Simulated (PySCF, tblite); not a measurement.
**C3H5GaOS2: geometry, infrared bands and NMR shifts**

Wanted: the infrared bands and NMR shifts of C3H5GaOS2 (`C[O][Ga]1[S]C=C[S]1`), by calculation.

Computed with tblite 0.8.0 and PySCF 2.14.0, with density-fitted response routines of our own, on a single molecule in the gas phase. Atoms are numbered from 0 throughout.

## Step 1: Starting geometry

12 atoms, charge 0, multiplicity 1; geometry from: force field or distance geometry start.

Bonds of the start (Å): C0–O1 1.40, O1–Ga2 2.06, Ga2–S3 2.47, S3–C4 1.73, C4–C5 1.28, C5–S6 1.81, S6–Ga2 2.51, C0–H7 1.12, C0–H8 1.11, C0–H9 1.12, C4–H10 1.19, C5–H11 1.11.

## Step 2: Optimising the geometry with GFN2-xTB

The job: settings as JSON, then the geometry in Å.

```
{"job": {"kind": "relax", "xc": "GFN2-xTB", "basis": "xTB"}, "charge": 0, "multiplicity": 1}
C      1.969000    -0.579400    -0.243100
O      1.489300    -0.870700     1.038800
Ga     0.773000     1.051700     1.205900
S     -0.787000     2.048800    -0.427500
C     -1.676500     0.570100    -0.517600
C     -2.020800    -0.221300     0.425900
S     -1.463000     0.303100     2.063500
H      2.612100     0.340800    -0.191500
H      2.613600    -1.387400    -0.645600
H      1.121800    -0.320600    -0.926700
H     -2.030100     0.226200    -1.597500
H     -2.600200    -1.161900     0.333500
```

Started as:

```bash
$ OMP_NUM_THREADS=1 python probes_run.py task.json out
```

The driver reads the jobs from task.json and runs them one after another.

Output:

```text
step      E/eV     max force
  0    -563.17124    5.790
  1    -563.60223    3.023
  2    -563.79839    1.505
  3    -564.06449    1.583
  4    -564.22401    1.725
  5    -564.42878    1.454
  6    -564.55627    1.219
  7    -564.68438    0.785
  8    -564.73372    0.629
  9    -564.80155    0.585
 10    -564.84021    0.631
 11    -564.88005    0.466
 12    -564.90130    0.308
 13    -564.91284    0.373
 14    -564.92158    0.356
 15    -564.93338    0.331
 16    -564.94268    0.278
 17    -564.94987    0.292
 18    -564.95635    0.284
 19    -564.96303    0.264
 20    -564.96889    0.257
 21    -564.97336    0.162
 22    -564.97631    0.137
 23    -564.97860    0.133
 24    -564.98080    0.149
 25    -564.98320    0.129
 26    -564.98649    0.190
 27    -564.99152    0.308
 28    -564.99891    0.370
 29    -565.00851    0.319
 30    -565.01873    0.275
 31    -565.02824    0.301
 32    -565.03936    0.358
 33    -565.05416    0.429
 34    -565.06964    0.467
 35    -565.08447    0.489
 36    -565.10162    0.401
 37    -565.11975    0.467
 38    -565.11973    0.574
 39    -565.14326    0.336
 40    -565.15075    0.215
 41    -565.15944    0.269
 42    -565.16578    0.320
 43    -565.18063    0.326
 44    -565.19627    0.365
 45    -565.21641    0.405
 46    -565.23588    0.661
 47    -565.24565    0.977
 48    -565.28039    0.443
 49    -565.30281    0.344
 50    -565.32753    0.668
 51    -565.34883    0.303
 52    -565.36913    0.432
 53    -565.38371    0.785
 54    -565.40806    0.344
 55    -565.42915    0.322
 56    -565.46110    0.384
 57    -565.48041    0.353
 58    -565.48946    0.222
 59    -565.49745    0.217
 60    -565.50350    0.216
 61    -565.50707    0.221
 62    -565.50917    0.270
 63    -565.51388    0.203
 64    -565.51835    0.128
 65    -565.52353    0.137
 66    -565.52670    0.175
 67    -565.52938    0.169
 68    -565.53207    0.112
 69    -565.53364    0.121
 70    -565.53504    0.112
 71    -565.53635    0.077
 72    -565.53698    0.055
 73    -565.53742    0.048
 74    -565.53776    0.039
 75    -565.53794    0.035
 76    -565.53806    0.021
 77    -565.53815    0.018
 78    -565.53821    0.018
 79    -565.53827    0.019
 80    -565.53837    0.024
 81    -565.53857    0.033
 82    -565.53894    0.040
 83    -565.53951    0.055
 84    -565.54025    0.072
 85    -565.54109    0.082
 86    -565.54192    0.074
 87    -565.54260    0.062
 88    -565.54310    0.047
 89    -565.54353    0.064
 90    -565.54383    0.052
 91    -565.54417    0.050
 92    -565.54445    0.029
 93    -565.54460    0.021
 94    -565.54466    0.016
 95    -565.54470    0.013
 96    -565.54473    0.013
 97    -565.54475    0.011
 98    -565.54477    0.011
 99    -565.54478    0.010
100    -565.54479    0.009
```

The steps of the relaxation: (not every step is listed)

| step | energy from step 0 (eV) | largest force (eV/Å) |
| --- | --- | --- |
| 0 | 0.0000 | 5.7901 |
| 1 | -0.4310 | 3.0234 |
| 2 | -0.6272 | 1.5053 |
| 3 | -0.8932 | 1.5834 |
| 4 | -1.0528 | 1.7249 |
| 5 | -1.2575 | 1.4543 |
| 6 | -1.3850 | 1.2188 |
| 7 | -1.5131 | 0.7845 |
| 8 | -1.5625 | 0.6285 |
| 16 | -1.7714 | 0.2783 |
| 24 | -1.8096 | 0.1489 |
| 32 | -1.8681 | 0.3581 |
| 40 | -1.9795 | 0.2151 |
| 48 | -2.1091 | 0.4427 |
| 56 | -2.2899 | 0.3841 |
| 64 | -2.3471 | 0.1284 |
| 72 | -2.3657 | 0.0549 |
| 80 | -2.3671 | 0.0242 |
| 88 | -2.3719 | 0.0467 |
| 95 | -2.3735 | 0.0132 |
| 96 | -2.3735 | 0.0129 |
| 97 | -2.3735 | 0.0110 |
| 98 | -2.3735 | 0.0107 |
| 99 | -2.3735 | 0.0100 |
| 100 | -2.3736 | 0.0086 |

Distances of close pairs at the start and the end, largest changes first:

| bond | before (Å) | after (Å) | change (Å) |
| --- | --- | --- | --- |
| O1–Ga2 | 2.058 | 1.718 | -0.340 |
| Ga2–S6 | 2.509 | 2.273 | -0.236 |
| Ga2–S3 | 2.469 | 2.252 | -0.217 |
| C4–H10 | 1.187 | 1.078 | -0.109 |
| C4–C5 | 1.279 | 1.334 | +0.055 |
| C5–S6 | 1.808 | 1.760 | -0.048 |
| S3–C4 | 1.728 | 1.762 | +0.034 |
| C0–H7 | 1.124 | 1.092 | -0.032 |

The end geometry stands in the next job.

## Step 3: Infrared spectrum with GFN2-xTB

The job: settings as JSON, then the geometry in Å.

```
{"job": {"kind": "ir", "xc": "GFN2-xTB", "basis": "xTB"}, "charge": 0, "multiplicity": 1}
C      3.082018    -0.549562    -0.171536
O      1.772690    -0.026371    -0.296468
Ga     0.080895     0.045347    -0.004208
S     -1.198683     1.664607    -0.904187
C     -2.635721     0.985668    -0.142528
C     -2.727797    -0.088152     0.643264
S     -1.441471    -1.167303     1.169461
H      3.741473     0.239801     0.194881
H      3.110378    -1.392133     0.522069
H      3.425540    -0.882036    -1.153032
H     -3.521939     1.552463    -0.378879
H     -3.686185    -0.383014     1.039265
```

Output:

```text
mode    cm-1     km/mol
  1      29.0      0.04
  2      54.1      0.03
  3      57.0      1.26
  4      79.1      8.48
  5     108.3     17.63
  6     134.1     25.93
  7     189.8      6.12
  8     328.9     15.77
  9     347.7      9.93
 10     378.2      0.01
 11     455.8     52.99
 12     563.7      7.79
 13     667.6      0.21
 14     670.5     20.16
 15     778.4     42.73
 16     824.8      0.00
 17    1080.0    194.59
 18    1119.0      0.32
 19    1123.9     25.79
 20    1159.4      0.12
 21    1228.6     32.69
 22    1403.0      2.11
 23    1468.7      6.41
 24    1470.4      4.00
 25    1565.9     25.86
 26    2955.1     25.40
 27    2961.8     25.32
 28    2965.9     32.10
 29    3083.2      1.32
 30    3093.1      2.30
```

Which atoms move in the most intense modes:

| cm⁻¹ | km/mol | atoms |
| --- | --- | --- |
| 134 | 25.9 | O1 69 % |
| 456 | 53.0 | Ga2 36 %, C0 27 %, O1 26 % |
| 778 | 42.7 | C5 33 %, C4 31 % |
| 1080 | 194.6 | O1 55 %, C0 42 % |
| 1124 | 25.8 | H8 47 %, C0 17 %, H7 16 %, H9 16 % |
| 1229 | 32.7 | H10 39 %, H11 39 %, C5 11 %, C4 11 % |
| 1566 | 25.9 | C4 49 %, C5 49 % |
| 2966 | 32.1 | H9 59 %, H7 27 %, H8 12 % |

## Step 4: NMR shieldings: PBE0/pcSseg-1

Settings changed since step 3:

```diff
@@ -1,2 +1,2 @@
-{"job": {"kind": "ir", "xc": "GFN2-xTB", "basis": "xTB"}, "charge": 0, "multiplicity": 1}
+{"job": {"kind": "nmr", "xc": "PBE0", "basis": "pcSseg-1"}, "charge": 0, "multiplicity": 1}
 C      3.082018    -0.549562    -0.171536
```

Level: GIAO PBE0/pcSseg-1 NMR shielding, non-relativistic, gas phase.

Output:

```text
coarse grid: 53128 points
cycle   1  E = -2912.6639342943  dE =  4.238e-01  |g| = 1.230e+00  |ddm| = 3.662e+00
cycle   2  E = -2912.1916882820  dE =  4.722e-01  |g| = 2.024e+00  |ddm| = 1.910e+00
cycle   3  E = -2912.8173719729  dE = -6.257e-01  |g| = 3.610e-01  |ddm| = 1.455e+00
cycle   4  E = -2912.8405776970  dE = -2.321e-02  |g| = 1.076e-01  |ddm| = 2.972e-01
cycle   5  E = -2912.8420724068  dE = -1.495e-03  |g| = 2.667e-02  |ddm| = 1.091e-01
cycle   6  E = -2912.8422378468  dE = -1.654e-04  |g| = 9.879e-03  |ddm| = 4.009e-02
cycle   7  E = -2912.8422600402  dE = -2.219e-05  |g| = 4.176e-03  |ddm| = 1.266e-02
cycle   8  E = -2912.8422647072  dE = -4.667e-06  |g| = 6.340e-04  |ddm| = 4.646e-03
final grid: 108480 points
cycle   9  E = -2912.8423298754  dE =  1.189e-07  |g| = 9.378e-04  |ddm| = 1.695e-03
cycle  10  E = -2912.8423293216  dE =  5.538e-07  |g| = 1.694e-03  |ddm| = 2.606e-03
cycle  11  E = -2912.8423301148  dE = -7.932e-07  |g| = 1.689e-04  |ddm| = 1.737e-03
cycle  12  E = -2912.8423301219  dE = -7.112e-09  |g| = 2.676e-05  |ddm| = 1.642e-04
cycle  13  E = -2912.8423301220  dE = -1.428e-10  |g| = 5.256e-06  |ddm| = 3.045e-05
converged SCF energy = -2912.8423301220

GIAO shielding tensors (ppm)
atom      isotropic    diamagn.    paramagn.     s11        s22        s33       span
  0 C      123.639     239.001    -115.362     89.801     96.289    184.827     95.025
  1 O      287.843     404.652    -116.809    197.211    306.122    360.196    162.985
  2 Ga    1383.758    2641.689   -1257.931   1167.188   1408.704   1575.382    408.195
  3 S      533.398    1058.581    -525.183    360.598    521.255    718.341    357.743
  4 C       60.433     257.761    -197.328    -38.577     74.117    145.758    184.335
  5 C       61.769     257.789    -196.020    -36.736     79.237    142.806    179.543
  6 S      528.453    1058.336    -529.883    370.020    497.693    717.646    347.626
  7 H       27.160      26.916       0.243     22.581     24.375     34.523     11.942
  8 H       27.126      27.866      -0.741     22.309     24.828     34.240     11.931
  9 H       27.173      27.029       0.144     22.633     24.356     34.530     11.897
 10 H       25.140      28.135      -2.995     19.878     26.680     28.863      8.985
 11 H       25.172      28.157      -2.985     19.830     26.690     28.995      9.165
```

It took 51 s on 1 thread of Arm Neoverse N1, shared host; peak memory 0.77 GiB.

The references, computed at this level on geometries of the same kind, shield at (ppm): ¹H TMS 31.72, ¹³C TMS 186.9, ¹⁷O H2O 336.1, ³³S CS2 504. Their shielding less the atom's gives the shift. The references are single molecules in the gas phase, so shifts against H2O, NH3, PH3, H3PO4 or CFCl3 are not on the usual liquid scales and can be off by tens of ppm. Atoms listed in one row are averaged.

| atoms | environment | σ (ppm) | δ (ppm) |
| --- | --- | --- | --- |
| C4, C5 | alkene CH | 61.1 | 125.8 |
| C0 | methyl carbon bonded to O | 123.6 | 63.3 |
| H10, H11 | hydrogen on an alkene CH | 25.16 | 6.56 |
| H7, H8, H9 | hydrogen on a methyl carbon bonded to O | 27.15 | 4.56 |
| O1 | oxygen bonded to C, Ga | 287.8 | 48.2 |
| Ga2 | Ga bonded to O, 2 S, in a 5-membered ring | 1384 | – |
| S3, S6 | sulfur bonded to C, Ga, in a 5-membered ring | 531 | -27 |

The run also stored atomic charges by several schemes (e):

| atoms | Mulliken | IAO | Hirshfeld | ESP fit |
| --- | --- | --- | --- | --- |
| C0 | 0.04 | -0.18 | -0.03 | -0.14 |
| O1 | -0.78 | -0.59 | -0.29 | -0.35 |
| Ga2 | 0.98 | 0.73 | 0.46 | 0.65 |
| S3, S6 | -0.20 | -0.08 | -0.10 | -0.19 |
| C4, C5 | -0.22 | -0.29 | -0.09 | -0.27 |

Mayer bond orders: C0–O1 0.87, O1–Ga2 0.88, Ga2–S3 0.95, S3–C4 1.07, C4–C5 1.78, C5–S6 1.06, S6–Ga2 0.95.

Ring of atoms Ga2, S3, C4, C5, S6: NICS(0) -9.4, NICS(1) -6.1, NICS(1)zz -7.1 ppm (means of both faces).

## Step 5: Summary of results

| quantity | value |
| --- | --- |
| strongest single infrared mode (GFN2-xTB) | 1080 cm⁻¹, 195 km/mol |
| zero-point energy (GFN2-xTB) | 46.2 kcal/mol |
| ¹³C shifts against TMS (PBE0/pcSseg-1, means over atoms taken as alike) | 125.8, 63.3 ppm |
| ¹H shifts against TMS (PBE0/pcSseg-1, means over atoms taken as alike) | 6.56, 4.56 ppm |
| ¹⁷O shifts against H2O (PBE0/pcSseg-1) | 48.2 ppm |
| ³³S shifts against CS2 (PBE0/pcSseg-1, means over atoms taken as alike) | -27 ppm |
| shieldings of Ga (PBE0/pcSseg-1) | Ga2 1383.8 ppm |

In words: Relaxing lowered the energy by 2.374 eV in 100 steps; the close pair that moved most is O1–Ga2, from 2.058 to 1.718 Å. All 30 modes are real, so the xTB geometry is a minimum. The strongest single mode, at 1080 cm⁻¹, moves mainly O1 and C0. Unscaled tight-binding wavenumbers are off by several per cent, some by more. Its intensities can rank the bands wrongly. C4, C5 (mean) (alkene CH) lies farthest downfield among carbon, at 125.8 ppm; as expected for a trigonal carbon in a double bond. The most deshielded hydrogen is H10, H11 (mean) (hydrogen on an alkene CH), at 6.56 ppm: olefinic region. At PBE0/pcSseg-1: The widest tensor belongs to Ga2: span 408 ppm, with a paramagnetic part of -1258 ppm. Spin-orbit coupling is left out, which matters for shieldings and couplings at and beside the heavy atoms.
